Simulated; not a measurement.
# C4H2AlF: geometry optimisation

The task: find the minimum of C4H2AlF nearest to the start.

The runs use an electronic-structure code; RKS r2SCAN-D4/def2-SVP.

## (1) Where the work starts


Atoms are counted from 1 here; the program's logs count them from 0.

Bond lengths: F1–Al2 1.679 Å, Al2–C4 1.899 Å, Al2–H7 1.583 Å, C3–C4 1.353 Å, C3–C5 1.567 Å, C3–C6 1.465 Å, C4–C5 1.528 Å, C5–C6 1.338 Å, C6–H8 1.086 Å. Angles: F1–Al2–C4 118.0°, F1–Al2–H7 119.4°, C4–Al2–H7 122.6°, C4–C3–C5 62.6°, C4–C3–C6 114.9°, C5–C3–C6 52.3°, Al2–C4–C3 149.4°, Al2–C4–C5 145.0°, C3–C4–C5 65.6°, C3–C5–C4 51.8°, C3–C5–C6 59.9°, C4–C5–C6 111.8°, C3–C6–C5 67.8°, C3–C6–H8 142.4°, C5–C6–H8 149.9°.

As a file:

```xyz
8

F    -1.64247   -2.20466   -1.51582
Al   -0.16247   -1.84622   -0.80857
C     0.84472    0.76153    0.62258
C     0.06405   -0.12580   -0.03673
C    -0.60413    1.21996    0.24138
C     0.21340    2.05508    0.89357
H     0.98282   -2.93882   -0.80664
H     0.39628    3.02183    1.35443
```

## (2) Relaxation

File input.yaml:

```yaml
crystal:
  periodic: [false, false, false]
  atoms:
    - { symbol: F, position_ang: [-1.642468, -2.204662, -1.515818] }
    - { symbol: Al, position_ang: [-0.162468, -1.846218, -0.808573] }
    - { symbol: C, position_ang: [0.844723, 0.761535, 0.622582] }
    - { symbol: C, position_ang: [0.06405, -0.1258, -0.036735] }
    - { symbol: C, position_ang: [-0.604134, 1.219958, 0.241385] }
    - { symbol: C, position_ang: [0.213399, 2.055078, 0.893568] }
    - { symbol: H, position_ang: [0.98282, -2.938824, -0.806639] }
    - { symbol: H, position_ang: [0.396278, 3.021833, 1.35443] }
basis:
  gaussian: { orbitals: def2-SVP }
hamiltonian:
  xc: r2scan
  dispersion: d4
output:
  forces: true
relax:
  f_tol: 0.003
  max_steps: 120
```

Command:

```sh
> dft run input.yaml --threads 1 --pin off --max-ram 2560MiB --backend cpu --events-out ev --progress --plain --runs-dir out
```

Standard output, cut to the lines that bear on the results:

```text
Warning: RAYON_NUM_THREADS=1 ignored (pool sized by the plan → 1); use --threads N
[...]
Functional definition: r2SCAN
[...]
1089 factors; their error is unknown
[...]
mean field -13478.76227070 eV, -495.3353772149 hartree, gradient 5.0e-5 eV, S^2 0.000000; 0 other end points of the search recorded, 0 dependent functions left out
[...]
reference -13478.76228228 eV, -495.3353776405 hartree; 24, 24 occupied and 74, 74 virtual orbitals, 1089 factors
relax step   1: F+E_penalty+E_count = -13478.80471612 eV  Δ(F+E_penalty+E_count) = +0.000e0 eV  max|allowed force component| = 4.836e-1 eV/Å  Δτ_max = 0.0000 Å  (30 SCF iters, accepted)
[...]
relax step   4: F+E_penalty+E_count = -13478.80331921 eV  Δ(F+E_penalty+E_count) = +1.293e-2 eV  max|allowed force component| = 1.066e0 eV/Å  Δτ_max = 0.0458 Å  (32 SCF iters, rejected (line search))
[...]
relax step   7: F+E_penalty+E_count = -13478.81782049 eV  Δ(F+E_penalty+E_count) = -4.865e-5 eV  max|allowed force component| = 2.787e-2 eV/Å  Δτ_max = 0.0044 Å  (36 SCF iters, accepted)
[...]
relax step  10: F+E_penalty+E_count = -13478.81788076 eV  Δ(F+E_penalty+E_count) = -9.565e-6 eV  max|allowed force component| = 2.509e-2 eV/Å  Δτ_max = 0.0023 Å  (25 SCF iters, accepted)
[...]
relax step  11: F+E_penalty+E_count = -13478.81788965 eV  Δ(F+E_penalty+E_count) = -8.893e-6 eV  max|allowed force component| = 3.899e-3 eV/Å  Δτ_max = 0.0005 Å  (24 SCF iters, accepted)
[...]
relax step  12: F+E_penalty+E_count = -13478.81789096 eV  Δ(F+E_penalty+E_count) = -1.312e-6 eV  max|allowed force component| = 1.658e-3 eV/Å  Δτ_max = 0.0006 Å  (23 SCF iters, accepted)
1089 factors; their error is unknown
[...]
mean field -13478.77533211 eV, -495.3358572130 hartree, gradient 4.6e-5 eV, S^2 0.000000; 1 other end points of the search recorded, 0 dependent functions left out
[...]
reference -13478.77534370 eV, -495.3358576389 hartree; 24, 24 occupied and 74, 74 virtual orbitals, 1089 factors
Total energy: -13478.81790255 eV, -495.3374216478 hartree
Atom 0 at    -1.631042    -2.195546    -1.510870 Å, force     0.000327     0.000052     0.000058 eV/Å
Atom 1 at    -0.164711    -1.838141    -0.806091 Å, force     0.000013    -0.000525    -0.000597 eV/Å
Atom 2 at     0.836287     0.767255     0.618480 Å, force     0.000679     0.000138     0.000381 eV/Å
Atom 3 at     0.057274    -0.126766    -0.038452 Å, force    -0.001658    -0.000280    -0.000153 eV/Å
Atom 4 at    -0.591996     1.201790     0.243688 Å, force     0.000683     0.001390     0.001010 eV/Å
Atom 5 at     0.218124     2.044986     0.892027 Å, force    -0.000314    -0.000743    -0.000294 eV/Å
Atom 6 at     0.975059    -2.919454    -0.800314 Å, force     0.000313     0.000039     0.000115 eV/Å
Atom 7 at     0.393206     3.008776     1.345732 Å, force    -0.000043    -0.000072    -0.000521 eV/Å
Dipole moment:     0.270633     0.366013     0.250473 e Å
```

Wall time 76 s (1 thread of Arm Neoverse V1, shared host); peak memory 0.15 GiB.

The steps of the relaxation: (the energy doesn't fall at every step)

| step | energy from step 1 (eV) | largest force component (eV/Å) |
| --- | --- | --- |
| 1 | 0.0000 | 0.4836 |
| 2 | -0.0089 | 0.2616 |
| 3 | -0.0115 | 0.1096 |
| 4 | 0.0014 | 1.0659 |
| 5 | -0.0128 | 0.0945 |
| 6 | -0.0131 | 0.0319 |
| 7 | -0.0131 | 0.0279 |
| 8 | -0.0126 | 0.0657 |
| 9 | -0.0132 | 0.0121 |
| 10 | -0.0132 | 0.0251 |
| 11 | -0.0132 | 0.0039 |
| 12 | -0.0132 | 0.0017 |

Bond lengths before and after, largest changes first:

| bond | before (Å) | after (Å) | change (Å) |
| --- | --- | --- | --- |
| C3–C5 | 1.567 | 1.539 | -0.027 |
| C4–C5 | 1.528 | 1.505 | -0.023 |
| C3–C6 | 1.465 | 1.446 | -0.019 |
| F1–Al2 | 1.679 | 1.666 | -0.013 |
| Al2–H7 | 1.583 | 1.571 | -0.012 |
| Al2–C4 | 1.899 | 1.889 | -0.010 |
| C6–H8 | 1.086 | 1.080 | -0.007 |
| C3–C4 | 1.353 | 1.356 | +0.002 |

## (3) What came out

| quantity | value |
| --- | --- |
| energy gained | 0.0132 eV |
| root mean square move | 0.015 Å |
| dipole moment | 2.50 D |

**Reading.** Bond lengths: F1–Al2 1.666 Å, Al2–C4 1.889 Å, Al2–H7 1.571 Å, C3–C4 1.356 Å, C3–C5 1.539 Å, C3–C6 1.446 Å, C4–C5 1.505 Å, C5–C6 1.337 Å, C6–H8 1.080 Å. Angles: F1–Al2–C4 118.0°, F1–Al2–H7 119.5°, C4–Al2–H7 122.5°, C4–C3–C5 62.3°, C4–C3–C6 115.4°, C5–C3–C6 53.1°, Al2–C4–C3 149.5°, Al2–C4–C5 145.6°, C3–C4–C5 64.8°, C3–C5–C4 52.9°, C3–C5–C6 59.8°, C4–C5–C6 112.7°, C3–C6–C5 67.0°, C3–C6–H8 143.1°, C5–C6–H8 149.9°. No frequencies were computed here.
